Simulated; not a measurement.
# Mg2Rh: a trial structure relaxed, part 2 of 2

Aim: relax Mg2Rh from this start, fluorite type (Fm-3m, No. 225), and see where it ends.

DFT PBE, scalar-relativistic, plane waves, PAW.

### Step 4. Relaxing cell and atoms

Input file input.yaml:

```yaml
crystal:
  lattice:
    - [0.0, 3.1050298212, 3.1050298212]
    - [3.1050298212, 0.0, 3.1050298212]
    - [3.1050298212, 3.1050298212, 0.0]
  atoms:
    - { symbol: Mg, position: [0.25, 0.25, 0.25] }
    - { symbol: Mg, position: [0.75, 0.75, 0.75] }
    - { symbol: Rh, position: [0.0, 0.0, 0.0] }
basis:
  ecutwfc: 420
kpoints:
  mp_grid: { grid: [14, 14, 14] }
hamiltonian:
  xc: pbe
scf:
  occupations: { method: gaussian, width: 0.1 }
output:
  forces: true
  stress: true
  eigenvalues: true
relax:
  adjacent_minimum: "off"
  f_tol: 0.01
  max_steps: 80
  cell: { stress_tol: 0.05 }
```

Command:

```bash
> dft run input.yaml --threads 1 --pin off --max-ram 2560MiB --backend cpu --events-out ev --progress --plain --runs-dir out
```

Standard output, cut to the lines that bear on the results:

```text
Warning: RAYON_NUM_THREADS=1 ignored (pool sized by the plan → 1); use --threads N
[...]
Pseudopotentials: kind: paw
Pseudopotential: Mg, paw, valence charge 10, recommended cutoff 420 eV (normal), Mg.paw
Pseudopotential: Rh, paw, valence charge 17, recommended cutoff 420 eV (normal), Rh.paw
Functional definition: PBE
[...]
Crystal: 3 atoms, lattice volume = 59.872 Å³
Basis set: ecut = 420 eV, 1211 PW (Γ), exchange–correlation on 60×60×60 points (8 copies of the dense FFT grid, shifted against one another)
Bands: 23, of which v1, the nominal top of the filled ones, is band 19 counted from 1 (18 counted from 0)
Symmetry: 48 space group operations
Space group: Fm-3m (ITA 225), of the structure as read, at distance tolerance 3.9e-5 Å
k-points: 104 of 2744
[...]
SCF iter   1: F=—  HF=-10251.050892 eV  |F-HF|=—  |Δ(HF+E_count)|=         —  Δρ=3.54e-3  dr2=4.21e-3  ethr=1.77e-3  ⟨swp⟩=5.0  Hψ=9365  notcnv=0
[...]
  atom   3  Rh     0.00000000    -0.00000000    -0.00000000
[...]
--- Stress (GPa, compression-positive) ---
       -0.008862       0.000000       0.000000
        0.000000      -0.008862       0.000000
        0.000000       0.000000      -0.008862
  P = ⅓ Tr σ = -0.0089 GPa (-0.089 kbar)
--- Band table (eV; the first three rows and the last of 104) ---
[... band rows left out ...]
[...]
--- Relaxed structure (2 steps of the walk, 2 accepted, 1 SCFs on fresh bases) ---
  F+E_penalty+E_count = -10251.05234455 eV   max|allowed force component| = 3.797e-17 eV/Å   (the final SCF, on the basis selected at the relaxed cell)
  cell:  # Å, volume = 59.9420 Å³
    - [2.5476860164477963e-35, 3.10623165026183, 3.10623165026183]
    - [3.10623165026183, -1.2738430082238974e-35, 3.10623165026183]
    - [3.10623165026183, 3.10623165026183, -1.1464587074015075e-34]
  atoms:
    - { symbol: Mg, position: [0.25, 0.25, 0.25] }
    - { symbol: Mg, position: [0.7500000000000001, 0.7500000000000001, 0.7500000000000001] }
    - { symbol: Rh, position: [-1.2491374122393726e-35, 1.119916300628403e-35, -1.07684259675808e-35] }
```

Run time: 11 s. Hardware: 1 thread of AMD EPYC 9B14 (Zen 4), shared host; peak memory 0.44 GiB.

Relaxation path:

```csv
step,energy from step 1 (eV/cell),largest force component (eV/Å),pressure (GPa),volume (Å³)
1,0.0000,0.0000,0.07,59.87
2,0.0000,0.0000,-0.01,59.94
3,0.0000,0.0000,-0.01,59.94
```

Step 1 is the start. Step 3 repeats the geometry before it on a plane-wave basis chosen anew for that cell, so its energy need not be comparable with the rows above.

Lengths and angles in the start's conventional setting:

|  | before | after | change |
| --- | --- | --- | --- |
| a (Å) | 6.210 | 6.212 | 0.0 % |
| b (Å) | 6.210 | 6.212 | 0.0 % |
| c (Å) | 6.210 | 6.212 | 0.0 % |
| volume (Å³/atom) | 19.96 | 19.98 | +0.1 % |
| shortest distance (Å) | 2.689 | 2.690 | 0.0 % |
| space group (0.01 Å) | Fm-3m | Fm-3m | same |

Forces and stress were held to the start's 48 operations: a distortion of lower symmetry was not tested.

### Step 5. Variant: mp_grid.grid [11, 11, 11]

Input file input.yaml:

```yaml
crystal:
  lattice:
    - [0.0, 3.1062316503, 3.1062316503]
    - [3.1062316503, 0.0, 3.1062316503]
    - [3.1062316503, 3.1062316503, 0.0]
  atoms:
    - { symbol: Mg, position: [0.25, 0.25, 0.25] }
    - { symbol: Mg, position: [0.75, 0.75, 0.75] }
    - { symbol: Rh, position: [0.0, 0.0, 0.0] }
basis:
  ecutwfc: 420
kpoints:
  mp_grid: { grid: [11, 11, 11] }
hamiltonian:
  xc: pbe
scf:
  occupations: { method: gaussian, width: 0.1 }
output:
  forces: true
  eigenvalues: true
  stress: true
```

Command:

```bash
> dft run input.yaml --threads 1 --pin off --max-ram 2560MiB --backend cpu --events-out ev --progress --plain --runs-dir out
```

Standard output, cut to the lines that bear on the results:

```text
Warning: RAYON_NUM_THREADS=1 ignored (pool sized by the plan → 1); use --threads N
[...]
[... 4 set-up lines as earlier in the session ...]
[...]
Crystal: 3 atoms, lattice volume = 59.942 Å³
Basis set: ecut = 420 eV, 1211 PW (Γ), exchange–correlation on 60×60×60 points (8 copies of the dense FFT grid, shifted against one another)
Bands: 23, of which v1, the nominal top of the filled ones, is band 19 counted from 1 (18 counted from 0)
[... 2 set-up lines as earlier in the session ...]
k-points: 56 of 1331
[...]
SCF iter   1: F=—  HF=-10251.052283 eV  |F-HF|=—  |Δ(HF+E_count)|=         —  Δρ=3.52e-3  dr2=4.24e-3  ethr=1.77e-3  ⟨swp⟩=5.1  Hψ=5056  notcnv=0
[...]
SCF iter   6: F=-10251.053706 eV  HF=-10251.053706 eV  |F-HF|=3.58e-9  |Δ(HF+E_count)|=   1.00e-7  Δρ=4.74e-6  dr2=4.27e-9  ethr=2.18e-10  ⟨swp⟩=4.2  Hψ=4896  notcnv=0
[...]
SCF converged after 6 iterations
Free energy (F): -10251.053706 eV
[...]
E sigma→0 (E₀):  -10251.051447 eV
Entropy (-TS):   -0.004519 eV (-1.506 meV/atom)
Fermi energy:    8.398947 eV
[...]
--- Forces (eV/Å), atoms counted from 1 ---
  atom   1  Mg     0.00000000     0.00000000    -0.00000000
  atom   2  Mg    -0.00000000     0.00000000    -0.00000000
  atom   3  Rh    -0.00000000     0.00000000    -0.00000000
[...]
--- Stress (GPa, compression-positive) ---
       -0.017312      -0.000000       0.000000
        0.000000      -0.017312       0.000000
        0.000000       0.000000      -0.017312
  P = ⅓ Tr σ = -0.0173 GPa (-0.173 kbar)
--- Band table (eV; the first three rows and the last of 56) ---
[... band rows left out ...]
[...]
```

Wall time 1.7 s (1 thread of AMD EPYC 9B14 (Zen 4), shared host); peak memory 0.39 GiB.

| run | ending | energy change | pressure (GPa) | gap (eV) | force (eV/Å) | cycles | time |
| --- | --- | --- | --- | --- | --- | --- | --- |
| step 4 | converged | 0 | 0.0 | 0.00 | 0.00 | - | 11 s |
| variant | converged | -0.5 meV/atom | 0.0 | 0.00 | 0.00 | 6 | 1.7 s |

Changing the k-point mesh leaves the energy as it was (-0.5 meV/atom).

### Step 6. Results

This closing draws on all 2 parts. Changes of volume or cell count from the first structure of part 1.

Formation energies count from the elements, computed with the same settings in runs not shown here.

```
                          quantity                                                                      value
               cell (conventional)  a = 6.212 Å, b = 6.212 Å, c = 6.212 Å, α = 90.00°, β = 90.00°, γ = 90.00°
                       space group                                                            Fm-3m (No. 225)
                            volume                                                              19.98 Å³/atom
                   gap on the mesh                                                               none (metal)
formation energy from the elements                                                             -0.186 eV/atom
```

The space group stayed Fm-3m, and from the first guess the volume went from 16.79 to 19.98 Å³/atom. With -0.19 eV/atom it lies under the elements, which doesn't yet make it stable against other compounds of them.
